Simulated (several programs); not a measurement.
**What each method gives for InAs (wurtzite)**

InAs built on the wurtzite prototype, relaxed with r2SCAN in the unnamed code, was computed with several methods. Space group P6_3mc (No. 186), hexagonal; a = 4.312 Å, c = 7.079 Å in the conventional setting, 28.50 Å³ an atom. Around In lie 4 As at 2.64–2.65 Å; around As lie 4 In at 2.64–2.65 Å. Simulation only: spin-unpolarised, and no claim that this is the phase found in nature.

```xyz
4
Lattice="4.3121 0.0000 0.0000 -2.1560 3.7344 0.0000 0.0000 0.0000 7.0792" Properties=species:S:1:pos:R:3 pbc="T T T"
In    0.0000    2.4896    0.0017
In    2.1560    1.2448    3.5412
As    0.0000    2.4896    2.6530
As    2.1560    1.2448    6.1926
```

Gaps and times are for a single point on this cell; volume and bulk modulus come from each method's own relaxation or energy curve at fixed shape, which is too stiff where a cell has free coordinates or axes. Times are rough, from shared hosts (Arm Neoverse V1; Arm Neoverse V2). Each method has its own mesh and cell size. A double dagger marks a value from a curve with shape and coordinates held. PM6 (MOPAC), PM7 (MOPAC), GFN2-xTB (tblite) treat a cluster of cells at its zone centre, which samples few k points: where these miss a band edge, the gap comes out too large for that reason alone. Gaps from k meshes are read at a limited set of points (mesh, symmetry points, PBE's band edges), so each method's own least gap may be somewhat smaller. xTB and the PM methods were fitted mostly to molecules, and can miss a solid's gap by electronvolts. Minimal bases can be far off for gaps. Times are withheld (a dash) from other jobs, hosts and meshes; the meshes of hybrids and Hartree-Fock don't converge their gaps to the digits shown. d marks a direct gap, i an indirect one (no mark: not told apart), a dash a value that wasn't computed or didn't pass its checks.

| method | kind | gap (eV) | own volume (Å³/atom) | bulk modulus (GPa) | atoms computed | processor time |
| --- | --- | --- | --- | --- | --- | --- |
| PBEsol | semilocal | – | 28.21 | – | 4 | – |
| light PBE (260 eV, its own mesh) | light plane-wave | 0 | – | – | 4 | 2.9 s |
| GFN2-xTB (tblite) | tight binding | 0.02 | – | – | cluster | – |
| PBE/SZV (CP2K) | small basis | 0 | 30.95‡ | 48‡ | 4 | – |
| PM6 (MOPAC) | semi-empirical | 4.51 | – | – | cluster | – |
| PM7 (MOPAC) | semi-empirical | 5.91 | 27.87‡ | 86‡ | cluster | – |
| PBE/single zeta (GPAW) | small basis | 0 | – | – | 4 | – |
| PBE | semilocal | 0 | 29.62 | 48‡ | 4 | – |
| PBE/DZVP (CP2K) | small basis | 0 | 30.00‡ | 48‡ | 4 | – |
| LDA | semilocal | 0 | 27.37 | – | 4 | – |
| r2SCAN | semilocal | 0.14 d | 28.50 | 56‡ | 4 | – |
| PBE+SOC | semilocal | 0.05 d | – | – | 4 | – |
| HSE06 | hybrid | 0.40 d | 28.46 | – | 4 | – |
| PBE0 | hybrid | 0.93 d | – | – | 4 | – |

Against HSE06 (0.40 eV) the nearest gap at the points sampled is that of r2SCAN (-0.26 eV) and the farthest that of PM7 (MOPAC) (+5.51 eV). HSE06 is only a yardstick of convenience, and nearness to it can be luck.

Volumes against r2SCAN's: PBEsol -1.0 %, PBE +3.9 %, LDA -4.0 %, HSE06 -0.1 %.

Runs without a result: GFN1-xTB (tblite) (single point).

With PBE the bands overlap or touch, or nearly. Semilocal functionals can close a real gap, so this doesn't show a metal; small gaps of other methods may in turn close between the points read or with spin-orbit coupling, and the solid may be a semimetal.

Only the rows marked +SOC include spin-orbit coupling.
